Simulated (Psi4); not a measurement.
# CHF3O3S (triflic acid): TPSSh/6-31G(d) (spherical functions)

Aim: the energy change on altering one bond length of CHF3O3S (triflic acid) at TPSSh/6-31G* (spherical functions), from 2 runs. 

The results are computed with Psi4 1.11.

1 further run of the same task is left out (set aside as unsound or not needed). Runs told in other sessions of the task aren't counted.

### 1 The molecule

CHF3O3S: 9 atoms, total charge 0, spin state singlet. SMILES: `O=S(=O)(O)C(F)(F)F`. The shape is that of a PBE0-D4/def2-TZVP optimisation. This is one conformer, not always the lowest.

Bond lengths: O1–S2 1.422 Å, S2–O3 1.414 Å, S2–O4 1.577 Å, S2–C5 1.848 Å, C5–F6 1.327 Å, C5–F7 1.320 Å, C5–F8 1.319 Å, O4–H9 0.968 Å. Some angles: O1–S2–O3 123.8°, O1–S2–O4 109.3°, O1–S2–C5 106.8°, O3–S2–O4 107.4°, O3–S2–C5 107.2°, O4–S2–C5 99.5°, S2–C5–F6 109.4°, S2–C5–F7 108.8°, S2–C5–F8 110.4°, F6–C5–F7 109.4°.

### 2 Energy and gradient at TPSSh/6-31G(d) (spherical functions)

input.json

```json
{
  "schema_name": "qcschema_input",
  "schema_version": 1,
  "molecule": {
    "schema_name": "qcschema_molecule",
    "schema_version": 2,
    "symbols": ["O", "S", "O", "O", "C", "F", "F", "F", "H"],
    "geometry": [2.76446145, -1.09957494, 1.86277863, 0.56408325, -1.47198327, 0.36730607, 0.27302763, -3.47265521, -1.37944338, -1.83821219, -1.47011244, 2.13183784, 0.00591484, 1.5056015, -1.37048608, -0.14467743, 3.40479515, 0.26112236, 1.91690039, 1.8975118, -2.92437008, -2.11823181, 1.36784046, -2.66884131, -1.42328503, -0.66140414, 3.72009595],
    "molecular_charge": 0,
    "molecular_multiplicity": 1,
    "fix_symmetry": "c1",
    "fix_com": true,
    "fix_orientation": true
  },
  "driver": "gradient",
  "model": {
    "method": "tpssh",
    "basis": "6-31G*"
  },
  "keywords": {
    "puream": true,
    "e_convergence": 1e-09,
    "d_convergence": 1e-08,
    "scf_type": "pk",
    "dft_radial_points": 99,
    "dft_spherical_points": 590,
    "scf_properties": ["MULLIKEN_CHARGES", "WIBERG_LOWDIN_INDICES", "DIPOLE"]
  }
}
```

The run is started by

```sh
$ psi4 --qcschema input.json -n 1 --memory 2200MB
```

stdout:

```text
[...]
  Running in c1 symmetry.
[...]
  Nuclear repulsion =  572.265529845936271
[...]
  Multiplicity = 1
[...]
  Nalpha       = 37
  Nbeta        = 37
[...]
    Number of basis functions: 118
[...]
   @RKS iter   1:  -961.59719657130461    7.80683e-01   8.86053e-03 ADIIS/DIIS
[...]
   @RKS iter  14:  -961.98600568131883   -6.82121e-13   1.77252e-09 DIIS
[...]
    Orbital Energies [Eh]
    ---------------------
    Doubly Occupied:
       1A    -88.989350     2A    -24.680366     3A    -24.678580
       4A    -24.678047     5A    -19.163402     6A    -19.106938
       7A    -19.104638     8A    -10.405572     9A     -8.101137
      10A     -6.053220    11A     -6.051064    12A     -6.049570
      13A     -1.327319    14A     -1.237632    15A     -1.236997
      16A     -1.173919    17A     -1.066445    18A     -1.038145
      19A     -0.753447    20A     -0.674241    21A     -0.624298
      22A     -0.601014    23A     -0.599060    24A     -0.532331
      25A     -0.496740    26A     -0.469772    27A     -0.467763
      28A     -0.466545    29A     -0.445641    30A     -0.436497
      31A     -0.434058    32A     -0.409650    33A     -0.386081
      34A     -0.362438    35A     -0.344511    36A     -0.326646
[...]
  @RKS Final Energy:  -961.98600568131883
   => Energetics <=
    Nuclear Repulsion Energy =            572.2655298459362712
    One-Electron Energy =               -2467.0600890257237552
    Two-Electron Energy =                1013.1469965702274294
    DFT Exchange-Correlation Energy =     -80.3384430717588174
    Empirical Dispersion Energy =           0.0000000000000000
    VV10 Nonlocal Energy =                  0.0000000000000000
    Total Energy =                       -961.9860056813188294
[...]
 Multipole Moments:
 ------------------------------------------------------------------------------------
     Multipole            Electronic (a.u.)      Nuclear  (a.u.)        Total (a.u.)
 ------------------------------------------------------------------------------------
 L = 1.  Multiply by 2.5417464519 to convert [e a0] to [Debye]
 Dipole X            :        -14.6266460           14.1176715           -0.5089745
 Dipole Y            :          4.2322570           -3.4869415            0.7453155
 Dipole Z            :         26.3919231          -25.6933400            0.6985831
 Magnitude           :                                                    1.1413013
[...]
  Mulliken Charges: (a.u.)
   Center  Symbol    Alpha    Beta     Spin     Total
       1     O     4.24336  4.24336  0.00000 -0.48671
       2     S     7.40209  7.40209  0.00000  1.19582
       3     O     4.22775  4.22775  0.00000 -0.45550
       4     O     4.31531  4.31531  0.00000 -0.63063
       5     C     2.65823  2.65823  0.00000  0.68353
       6     F     4.63488  4.63488  0.00000 -0.26977
       7     F     4.62644  4.62644  0.00000 -0.25288
       8     F     4.62577  4.62577  0.00000 -0.25154
       9     H     0.26616  0.26616  0.00000  0.46768
   Total alpha = 37.00000, Total beta = 37.00000, Total charge =  0.00000
[...]
  -Total Gradient:
     Atom            X                  Y                   Z
    ------   -----------------  -----------------  -----------------
       1       -0.040386650451    -0.006985841695    -0.028553238677
       2        0.005175863515    -0.026375108888     0.014134565763
       3        0.006570141037     0.038288220887     0.032359089215
       4        0.028855285599     0.003910472336    -0.011341143425
       5       -0.000447274811     0.006532649003    -0.004173988747
       6        0.000744040644    -0.010856324733    -0.010711379602
       7       -0.012329428874    -0.002074231191     0.009633472991
       8        0.013304814513     0.001588678890     0.008007878674
       9       -0.001440037787    -0.004123892120    -0.009366124417
[...]
```

Run time: 54 s. Hardware: 1 thread of AMD EPYC 9R45 (Zen 5), shared host; peak memory 0.71 GiB.

### 3 The distorted shape

chf3o3s.xyz

```xyz
9
CHF3O3S
O      1.551503    -1.054580     1.261625
S      0.387113    -1.251650     0.470255
O      0.233093    -2.310360    -0.454085
O     -0.884127    -1.250660     1.404005
C      0.003130     0.796730    -0.725230
F     -0.076560     1.801740     0.138180
F      1.014380     1.004120    -1.547510
F     -1.120920     0.723830    -1.412290
H     -0.664557    -0.822710     2.244475
```

run.py

```python
import psi4

psi4.set_memory('2200 MB')
psi4.set_num_threads(1)
psi4.core.set_output_file('chf3o3s.out', False)

with open('chf3o3s.xyz') as f:
    atoms = ''.join(f.readlines()[2:])
mol = psi4.geometry('0 1\n' + atoms + 'symmetry c1')

psi4.set_options({
    'puream': True,
    'e_convergence': 1e-09,
    'd_convergence': 1e-08,
    'scf_type': 'pk',
    'dft_radial_points': 99,
    'dft_spherical_points': 590,
})

e, wfn = psi4.gradient('tpssh/6-31G*', return_wfn=True)
print('gradient / Eh bohr^-1')
print(e.np.round(6))
print(f'energy = {wfn.energy():.10f} Eh')
```

The run is started by

```sh
$ python run.py
```

chf3o3s.out, shortened:

```text
[...]
  Running in c1 symmetry.
[...]
  Nuclear repulsion =  532.670547746391549
[...]
  Multiplicity = 1
[...]
  Nalpha       = 37
  Nbeta        = 37
[...]
    Number of basis functions: 118
[...]
   @RKS iter   1:  -961.52174517127685    5.31557e-01   9.02027e-03 DIIS/ADIIS
[...]
   @RKS iter  14:  -961.94587713576050   -8.98126e-12   3.26459e-09 DIIS
[...]
  @RKS Final Energy:  -961.94587713576050
   => Energetics <=
    Nuclear Repulsion Energy =            532.6705477463915486
    One-Electron Energy =               -2388.4938029444865606
    Two-Electron Energy =                 974.1075893781937793
    DFT Exchange-Correlation Energy =     -80.2302113158592931
    Empirical Dispersion Energy =           0.0000000000000000
    VV10 Nonlocal Energy =                  0.0000000000000000
    Total Energy =                       -961.9458771357604974
[...]
 Multipole Moments:
 ------------------------------------------------------------------------------------
     Multipole            Electronic (a.u.)      Nuclear  (a.u.)        Total (a.u.)
 ------------------------------------------------------------------------------------
 L = 1.  Multiply by 2.5417464519 to convert [e a0] to [Debye]
 Dipole X            :         -0.3318651           -0.1558027           -0.4876678
 Dipole Y            :          5.3218386           -4.6261322            0.6957064
 Dipole Z            :         -3.9486437            4.6699284            0.7212847
 Magnitude           :                                                    1.1144859
[...]
  -Total Gradient:
     Atom            X                  Y                   Z
    ------   -----------------  -----------------  -----------------
       1       -0.045808687964    -0.006578104336    -0.034131083615
       2        0.014847930888    -0.084211302950     0.047427293831
       3        0.008301835936     0.045129586823     0.036175029563
       4        0.032735096472     0.006477096701    -0.014608017235
       5       -0.006412396155     0.032193355835    -0.021054311636
       6       -0.000839303664     0.000259663244    -0.009101212294
       7       -0.008262934773     0.004353138954     0.002512880662
       8        0.007387924325     0.007257662864     0.001778525436
       9       -0.001939212007    -0.004974652841    -0.008976581298
[...]
```

On the terminal:

```text
gradient / Eh bohr^-1
[[-0.045809 -0.006578 -0.034131]
 [ 0.014848 -0.084211  0.047427]
 [ 0.008302  0.04513   0.036175]
 [ 0.032735  0.006477 -0.014608]
 [-0.006412  0.032193 -0.021054]
 [-0.000839  0.00026  -0.009101]
 [-0.008263  0.004353  0.002513]
 [ 0.007388  0.007258  0.001779]
 [-0.001939 -0.004975 -0.008977]]
energy = -961.9458771358 Eh
```

It took 49 s on 1 thread of AMD EPYC 9R45 (Zen 5), shared host; peak memory 0.7 GiB.

### 4 Summary of results

At TPSSh/6-31G* (spherical functions):

| quantity | value |
| --- | --- |
| first shape: total energy | -961.98601 Eh |
| first shape: dipole moment | 2.90 D |
| first shape: HOMO energy | -8.78 eV |
| first shape: LUMO energy | 0.41 eV |
| first shape: HOMO–LUMO gap | 9.19 eV |
| first shape: largest force on an atom | 2.600 eV/Å |
| distorted shape: total energy | -961.94588 Eh |
| distorted shape: dipole moment | 2.83 D |
| distorted shape: HOMO energy | -7.61 eV |
| distorted shape: LUMO energy | -2.76 eV |
| distorted shape: HOMO–LUMO gap | 4.86 eV |
| distorted shape: largest force on an atom | 5.028 eV/Å |
| energy change with the S2–C5 bond stretched from 1.848 to 2.403 Å | 1.092 eV |

In words: With the S2–C5 bond stretched from 1.848 to 2.403 Å the energy rises by 1.09 eV (25 kcal/mol). The first shape isn't relaxed at this level, so the change isn't measured from a minimum. The largest force (first shape) is 2.60 eV/Å: the shape isn't a stationary point for this species at this level.
